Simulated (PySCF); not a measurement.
# C3H5ClOSi (SMILES C#C[SiH](Cl)OC) at 3 levels

Wanted: a comparison of 3 runs (PBE/cc-pVDZ, revPBE/cc-pVDZ, CCSD(T)/cc-pVDZ) of C3H5ClOSi. The job is set up through a Python script.

The calculation is run with PySCF 2.14.0.

## (1) The molecule

C3H5ClOSi has 11 atoms, charge 0, and is taken as a singlet. As SMILES, `C#C[SiH](Cl)OC`. The shape is that of a PBE0-D4/def2-TZVP optimisation. This is one conformer, not always the lowest.

Bond lengths: C1–C2 1.206 Å, C2–Si3 1.819 Å, Si3–Cl4 2.052 Å, Si3–O5 1.621 Å, O5–C6 1.414 Å, C1–H7 1.066 Å, Si3–H8 1.470 Å, C6–H9 1.094 Å, C6–H10 1.095 Å, C6–H11 1.090 Å. Some angles: C1–C2–Si3 179.0°, C2–Si3–Cl4 106.9°, C2–Si3–O5 110.9°, Cl4–Si3–O5 110.8°, Si3–O5–C6 125.1°, C2–C1–H7 179.7°, C2–Si3–H8 111.9°, Cl4–Si3–H8 109.0°, O5–Si3–H8 107.3°, O5–C6–H9 110.8°.

## (2) A single-point energy at PBE/cc-pVDZ (run 1)

Contents of calc.py:

```python
from pyscf import gto, dft

system = gto.M(
    atom=[
    ('C', (-0.937300, 0.743000, 2.377600)),
    ('C', (-0.126700, 0.303700, 1.600400)),
    ('Si', (1.107600, -0.328500, 0.422800)),
    ('Cl', (1.001800, -2.376300, 0.490900)),
    ('O', (0.810500, 0.214900, -1.074900)),
    ('C', (-0.413700, 0.065900, -1.766300)),
    ('H', (-1.652600, 1.128200, 3.068300)),
    ('H', (2.470800, 0.092500, 0.777400)),
    ('H', (-0.600100, -0.985100, -2.005400)),
    ('H', (-1.250700, 0.451300, -1.175600)),
    ('H', (-0.344300, 0.633400, -2.694600)),
],
    max_memory=1860,
    basis='cc-pvdz',
    charge=0,
    verbose=4,
)

mf = dft.RKS(system, xc='pbe')
mf.conv_tol = 1e-10
mf.grids.level = 5
mf.kernel()
if not mf.converged:
    mf = mf.newton().run(mf.mo_coeff, mf.mo_occ)

etot = mf.e_tot
print(f'total energy: {etot:.8f} hartree')
```

The run is started by

```console
$ OMP_NUM_THREADS=1 python calc.py
```

The program printed:

```text
PySCF version 2.14.0

[... 86 lines left out ...]
converged SCF energy = -941.683116654431
total energy: -941.68311665 hartree
```

Run time: 22 s. Hardware: 1 thread of AMD EPYC 9R45 (Zen 5), shared host; peak memory 0.66 GiB.

## (3) The energy at revPBE/cc-pVDZ (run 2)

Contents of start.xyz:

```xyz
11
C3H5ClOSi
C     -0.937300     0.743000     2.377600
C     -0.126700     0.303700     1.600400
Si     1.107600    -0.328500     0.422800
Cl     1.001800    -2.376300     0.490900
O      0.810500     0.214900    -1.074900
C     -0.413700     0.065900    -1.766300
H     -1.652600     1.128200     3.068300
H      2.470800     0.092500     0.777400
H     -0.600100    -0.985100    -2.005400
H     -1.250700     0.451300    -1.175600
H     -0.344300     0.633400    -2.694600
```

Contents of run.py:

```python
# C#C[SiH](Cl)OC
from pyscf import gto, dft

system = gto.M(
    atom='start.xyz',
    max_memory=1860,
    basis='cc-pvdz',
    verbose=3,
    spin=0,
    charge=0,
)

calc0 = dft.RKS(system)
calc0.xc = 'revpbe'
calc0.conv_tol = 1e-10
calc0.grids.level = 5
calc0.kernel()
if not calc0.converged:
    calc0 = calc0.newton().run(calc0.mo_coeff, calc0.mo_occ)

etot = calc0.e_tot
print('Final energy', etot)
```

The run is started by

```console
$ OMP_NUM_THREADS=1 python run.py
```

The program printed:

```text
converged SCF energy = -942.05651047331
Final energy -942.0565104733098
```

It took 22 s on 1 thread of AMD EPYC 9R45 (Zen 5), shared host; peak memory 0.66 GiB.

## (4) The energy at CCSD(T)/cc-pVDZ (run 3)

Contents of geometry.xyz:

```xyz
11
C3H5ClOSi
C     -0.937300     0.743000     2.377600
C     -0.126700     0.303700     1.600400
Si     1.107600    -0.328500     0.422800
Cl     1.001800    -2.376300     0.490900
O      0.810500     0.214900    -1.074900
C     -0.413700     0.065900    -1.766300
H     -1.652600     1.128200     3.068300
H      2.470800     0.092500     0.777400
H     -0.600100    -0.985100    -2.005400
H     -1.250700     0.451300    -1.175600
H     -0.344300     0.633400    -2.694600
```

Contents of calc.py:

```python
from pyscf import gto, scf, cc

system = gto.M(
    atom='geometry.xyz',
    verbose=3,
    max_memory=1860,
    basis='cc-pvdz',
    charge=0,
)

mf = scf.RHF(system)
mf.conv_tol = 1e-10
mf.kernel()
if not mf.converged:
    mf = mf.newton().run(mf.mo_coeff, mf.mo_occ)

mycc = cc.CCSD(mf, frozen=14)
mycc.kernel()
e_t = mycc.ccsd_t()
energy = mycc.e_tot + e_t
print('E(%s) = %.9f' % ('CCSD(T)', energy))
```

The run is started by

```console
$ OMP_NUM_THREADS=1 python calc.py
```

The program printed:

```text
converged SCF energy = -939.854064773657
E(CCSD) = -940.7032193042885  E_corr = -0.8491545306314519
CCSD(T) correction = -0.0268470705389359
E(CCSD(T)) = -940.730066375
```

Run time: 54 s. Hardware: 1 thread of AMD EPYC 9R45 (Zen 5), shared host; peak memory 1 GiB.

## (5) Overview of the runs

```
run            level  integration grid  frozen core orbitals  energy (Eh)  dipole moment (D) of the reference  HOMO energy (eV)  LUMO energy (eV)  wall time
  1      PBE/cc-pVDZ                 5                     –  -941.683117                                1.98             -6.88             -1.17       22 s
  2   revPBE/cc-pVDZ                 5                     –  -942.056510                                1.98             -6.84             -1.08       22 s
  3  CCSD(T)/cc-pVDZ                 –                    14  -940.730066                                2.35            -11.24              3.53       54 s
```

## (6) Results

| quantity | value |
| --- | --- |
| run 3: total energy | -940.73007 Eh |
| run 3: dipole moment (Hartree–Fock density) | 2.35 D |
| run 3: HOMO energy (Hartree–Fock orbitals) | -11.24 eV |
| run 3: LUMO energy (Hartree–Fock orbitals) | 3.53 eV |
| run 3: HOMO–LUMO gap (Hartree–Fock orbitals) | 14.78 eV |
| run 3: correlation energy (14 core orbitals frozen) | -876.0 mEh |
| run 3: (T) correction | -26.85 mEh |
| run 3: T1 diagnostic | 0.011 |

In words: Totals of different functionals can't be ranked against each other. All runs together took 97 s, the longest 54 s.
